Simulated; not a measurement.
# SrHfN2: how the settings move a single-point run, part 2 of 2

How sensitive is a single-point run of SrHfN2 to its settings? A reference run comes first, then six runs with altered input. The cell is built on a prototype (ordering on rocksalt) and needn't be the phase found in nature.

Reference level DFT, PBE, plane waves, PAW. The steps go on from the part before.

## Step 6: Changing settings: ecutwfc 350

Contents of input.yaml:

```yaml
crystal:
  lattice:
    - [3.4477051202, 0.0, 0.0]
    - [0.0, 3.4477051202, 0.0]
    - [0.0, 0.0, 4.8007102497]
  atoms:
    - { symbol: Sr, position: [0.0, 0.0, 0.0] }
    - { symbol: "N", position: [0.0, 0.0, 0.5] }
    - { symbol: Hf, position: [0.5, 0.5, 0.5] }
    - { symbol: "N", position: [0.5, 0.5, 0.0] }
kpoints:
  mp_grid: { grid: [6, 6, 4] }
hamiltonian:
  xc: pbe
scf:
  occupations: { method: fermi_dirac, width: 0.02 }
  n_extra_bands: 5
output:
  forces: true
  stress: true
  eigenvalues: true
basis:
  ecutwfc: 350
```

The run is started by

```sh
> dft run input.yaml --threads 4 --pin off --max-ram 3686MiB --backend cpu --events-out ev --progress --plain --runs-dir out
```

Standard output, shortened:

```text
Warning: basis.ecutwfc = 350 eV is below the records' recommended 420 eV, and the density's cutoff is lower with it unless basis.ecutrho_ratio is high enough to keep the records' density cutoff: compare with a run at a higher cutoff
Warning: RAYON_NUM_THREADS=4 ignored (pool sized by the plan → 4); use --threads N
scf.n_extra_bands = 5 over 23 filled bands (N_el = 46.0): the run solves 28 bands
[...]
Pseudopotentials: kind: paw
Pseudopotential: Sr, paw, valence charge 10, recommended cutoff 420 eV (normal), Sr.paw
Pseudopotential: N, paw, valence charge 5, recommended cutoff 420 eV (normal), N.paw
Pseudopotential: Hf, paw, valence charge 26, recommended cutoff 420 eV (normal), Hf.paw
Functional definition: PBE
[...]
Crystal: 4 atoms, lattice volume = 57.064 Å³
Basis set: ecut = 350 eV, 855 PW (Γ), exchange–correlation on 48×48×60 points (8 copies of the dense FFT grid, shifted against one another)
Bands: 28, of which v1, the nominal top of the filled ones, is band 23 counted from 1 (22 counted from 0)
Symmetry: 16 space group operations
Space group: P4/mmm (ITA 123), of the structure as read, at distance tolerance 3.8e-5 Å
k-points: 30 of 144
[...]
SCF iter   1: F=—  HF=-20036.695178 eV  |F-HF|=—  |Δ(HF+E_count)|=         —  Δρ=5.94e-3  dr2=1.89e-2  ethr=1.77e-3  ⟨swp⟩=6.7  Hψ=3860  notcnv=0
[...]
SCF iter   7: F=-20036.695931 eV  HF=-20036.695931 eV  |F-HF|=5.90e-9  |Δ(HF+E_count)|=   1.23e-7  Δρ=6.77e-6  dr2=1.39e-8  ethr=2.17e-10  ⟨swp⟩=7.2  Hψ=3407  notcnv=0
[...]
SCF converged after 7 iterations
Free energy (F): -20036.695931 eV
[...]
E sigma→0 (E₀):  -20036.695187 eV
Entropy (-TS):   -0.001488 eV (-0.372 meV/atom)
Fermi energy:    14.543612 eV
[...]
--- Forces (eV/Å), atoms counted from 1 ---
  atom   1  Sr    -0.00000000     0.00000000     0.00000000
  atom   2  N     -0.00000000     0.00000000     0.00000000
  atom   3  Hf     0.00000000     0.00000000     0.00000000
  atom   4  N      0.00000000     0.00000000     0.00000000
[...]
--- Stress (GPa, compression-positive) ---
        1.760232       0.000000       0.000000
        0.000000       1.760232       0.000000
        0.000000       0.000000       2.427971
  P = ⅓ Tr σ = 1.9828 GPa (19.828 kbar)
--- Band table (eV; the first three rows and the last of 30) ---
[... band rows left out ...]
[...]
```

Run time: 1.3 s. Hardware: 4 threads of Arm Neoverse N1, shared host; peak memory 0.35 GiB.

Changing the cutoff moves the energy by +28.6 meV/atom. The lower cutoff gives the higher energy: the smaller basis describes the state less well. The log warns that the cutoff is under what these potentials recommend, so the shift is basis error.

## Step 7: A further run, with the input changed

Contents of input.yaml:

```yaml
crystal:
  lattice:
    - [3.4477051202, 0.0, 0.0]
    - [0.0, 3.4477051202, 0.0]
    - [0.0, 0.0, 4.8007102497]
  atoms:
    - { symbol: Sr, position: [0.0, 0.0, 0.0] }
    - { symbol: "N", position: [0.0, 0.0, 0.5] }
    - { symbol: Hf, position: [0.5, 0.5, 0.5] }
    - { symbol: "N", position: [0.5, 0.5, 0.0] }
kpoints:
  mp_grid: { grid: [6, 6, 4] }
hamiltonian:
  xc: pbe
scf:
  occupations: { method: fixed }
  n_extra_bands: 5
output:
  forces: true
  stress: true
  eigenvalues: true
```

The run is started by

```sh
> dft run input.yaml --threads 4 --pin off --max-ram 3686MiB --backend cpu --events-out ev --progress --plain --runs-dir out
```

Standard output, shortened:

```text
Warning: RAYON_NUM_THREADS=4 ignored (pool sized by the plan → 4); use --threads N
scf.n_extra_bands = 5 over 23 filled bands (N_el = 46.0): the run solves 28 bands
[...]
[... 5 set-up lines as earlier in the session ...]
[...]
Crystal: 4 atoms, lattice volume = 57.064 Å³
Basis set: ecut = 420 eV, 1085 PW (Γ), exchange–correlation on 48×48×72 points (8 copies of the dense FFT grid, shifted against one another)
Bands: 28, of which v1, the nominal top of the filled ones, is band 23 counted from 1 (22 counted from 0)
[... 2 set-up lines as earlier in the session ...]
k-points: 30 of 144
[...]
WARN: a fill by count may have filled part of one level: at k-index 1 the highest filled band, 14.413206 eV, and the lowest empty band, 14.413206 eV, stand 8.882e-15 eV apart, within the solve's uncertainty, 3.162e-4 eV. If they are one level, whatever splits it, however little, can move [...]
SCF converged after 35 iterations
Stability not told: one more pass did not bear out a value that the check read (along that value's direction the trial steps together read 3.0e-1, that pass 1.1e1); the value that it reports is 3.0e-1: no lower mode is shown, and none is ruled out
Free energy (F): -20036.796828 eV
[...]
E sigma→0 (E₀):  -20036.796828 eV
Fermi energy:    14.775061 eV
[...]
--- Forces (eV/Å), atoms counted from 1 ---
  atom   1  Sr    -0.00000000     0.00000000     0.00000000
  atom   2  N      0.00000000    -0.00000000     0.00000000
  atom   3  Hf     0.00000000     0.00000000     0.00000000
  atom   4  N      0.00000000     0.00000000     0.00000000
[...]
--- Stress (GPa, compression-positive) ---
        1.738344       0.000000       0.000000
        0.000000       1.738344       0.000000
        0.000000       0.000000       2.425254
  P = ⅓ Tr σ = 1.9673 GPa (19.673 kbar)
--- Band table (eV; the first three rows and the last of 30) ---
[... band rows left out ...]
[...]
```

It took 6.3 s on 4 threads of Arm Neoverse N1, shared host; peak memory 0.39 GiB.

## Step 8: A look at that input

The program finished normally, with warnings (band overlap at count, metallic iterate, stability check not made). Its log warns: «a fill by count may have filled part of one level: at k-index 1 the highest filled band, 14.413206 eV, and the lowest empty band, 14.413206 eV, stand 8.882e-15 eV apart ...»

Look at the input: scf.occupations.method is fixed; scf.occupations.width is missing. The risk: fixed occupations where they can't hold. The run converged, but that does not make its result sound.

To undo it: set scf.occupations.method to fermi_dirac and scf.occupations.width to 0.02.

Changing the smearing moves the energy by +3.2 meV/atom (σ→0 values).

## Step 9: Changing settings: occupations.method tetrahedron, width left out

Contents of input.yaml:

```yaml
crystal:
  lattice:
    - [3.4477051202, 0.0, 0.0]
    - [0.0, 3.4477051202, 0.0]
    - [0.0, 0.0, 4.8007102497]
  atoms:
    - { symbol: Sr, position: [0.0, 0.0, 0.0] }
    - { symbol: "N", position: [0.0, 0.0, 0.5] }
    - { symbol: Hf, position: [0.5, 0.5, 0.5] }
    - { symbol: "N", position: [0.5, 0.5, 0.0] }
kpoints:
  mp_grid: { grid: [6, 6, 4] }
hamiltonian:
  xc: pbe
scf:
  occupations: { method: tetrahedron }
  n_extra_bands: 5
output:
  forces: true
  stress: true
  eigenvalues: true
```

The run is started by

```sh
> dft run input.yaml --threads 4 --pin off --max-ram 3686MiB --backend cpu --events-out ev --progress --plain --runs-dir out
```

Standard output, shortened:

```text
Warning: output.forces, output.stress, relax.cell or npt_langevin: where a Kohn–Sham band that disperses or a degenerate level is filled in part under the method tetrahedron, the forces or the stress that this run publishes need not agree with its energy (scf.occupations.method in the [...]
Warning: RAYON_NUM_THREADS=4 ignored (pool sized by the plan → 4); use --threads N
scf.n_extra_bands = 5 over 23 filled bands (N_el = 46.0): the run solves 28 bands
[...]
[... 5 set-up lines as earlier in the session ...]
[...]
Crystal: 4 atoms, lattice volume = 57.064 Å³
Basis set: ecut = 420 eV, 1085 PW (Γ), exchange–correlation on 48×48×72 points (8 copies of the dense FFT grid, shifted against one another)
[...]
SCF iter   9: F=-20036.809102 eV  HF=-20036.809102 eV  |F-HF|=9.77e-9  |Δ(HF+E_count)|=   1.36e-6  Δρ=3.27e-6  dr2=1.34e-8  ethr=2.17e-10  ⟨swp⟩=5.5  Hψ=3245  notcnv=0
[...]
SCF converged after 9 iterations
Stability not checked: this state was not tested for a lower state beside it, because cold or Methfessel-Paxton smearing, or corrected tetrahedra, fill the levels in a way that the test cannot read (fill_not_monotonic; see scf.lower_state_search)
Free energy (F): -20036.809102 eV
[...]
E sigma→0 (E₀):  -20036.809102 eV
Entropy (-TS):   -0.004312 eV (-1.078 meV/atom)
Fermi energy:    14.477377 eV
[...]
--- Forces (eV/Å), atoms counted from 1 ---
  atom   1  Sr    -0.00000000     0.00000000     0.00000000
  atom   2  N      0.00000000     0.00000000     0.00000000
  atom   3  Hf     0.00000000     0.00000000     0.00000000
  atom   4  N      0.00000000     0.00000000     0.00000000
[...]
--- Stress (GPa, compression-positive) ---
        1.392242       0.000000       0.000000
        0.000000       1.392242       0.000000
        0.000000       0.000000       2.496097
  P = ⅓ Tr σ = 1.7602 GPa (17.602 kbar)
--- Band table (eV; the first three rows and the last of 30) ---
[... band rows left out ...]
[...]
```

Run time: 1.7 s. Hardware: 4 threads of Arm Neoverse N1, shared host; peak memory 0.37 GiB.

Changing the smearing hardly moves the energy: +0.2 meV/atom.

## Step 10: Comparison

The summary covers parts 1 to 2.

```csv
run,ending,energy change,pressure (GPa),gap (eV),force (eV/Å),cycles,time
reference,converged,0,1.8,0.00,0.00,7,2.3 s
1: mixing.ndim 2,converged,0.0 meV/atom,1.8,0.00,0.00,8,1.6 s
2: occupations.width 0.001,converged,+0.1 meV/atom (σ→0),1.9,0.00,0.00,7,1.6 s
3: occupations.width 0.5,converged,+14.6 meV/atom (σ→0),2.4,0.00,0.00,8,1.9 s
4: ecutwfc 350,converged,+28.6 meV/atom,2.0,0.00,0.00,7,1.3 s
"5: occupations.method fixed, width left out",converged,+3.2 meV/atom (σ→0),2.0,0.00,0.00,35,6.3 s
"6: occupations.method tetrahedron, width left out",converged,+0.2 meV/atom (σ→0),1.8,0.00,0.00,9,1.7 s
```

Times don't compare one to one where runs were asked for different outputs or read a saved state (see the inputs); cycles may leave out searches for a lower state.

Residual by cycle in the longest SCF loop of each run; runs are numbered as in the table. The quantity is the density residual dr2, in eV.

```csv
cycle,reference,run 1,run 2,run 3,run 4,run 5,run 6
1,0.0113,0.0113,0.0141,0.245,0.0189,0.0255,0.0126
4,1.0e-5,9.9e-6,9.4e-6,7.5e-4,3.1e-5,0.0198,1.1e-4
7,1.2e-8,1.2e-7,1.8e-8,8.0e-7,1.4e-8,1.4e-5,6.2e-7
10,-,-,-,-,-,9.0e-7,-
13,-,-,-,-,-,0.0129,-
16,-,-,-,-,-,0.013,-
20,-,-,-,-,-,7.2e-5,-
23,-,-,-,-,-,1.0e-6,-
26,-,-,-,-,-,4.4e-7,-
29,-,-,-,-,-,3.4e-7,-
32,-,-,-,-,-,1.3e-7,-
35,-,-,-,-,-,7.7e-8,-
```

Run 5 forced a fixed filling on bands that overlap, as the log warns, so it is not on the ground state. Run 4 ran under the cutoff that the potentials recommend, as the log warns, so basis error is mixed into its values. Of the variants the dearest is «occupations.method fixed, width left out» (6.3 s), the cheapest «ecutwfc 350» (1.3 s), on a shared host.
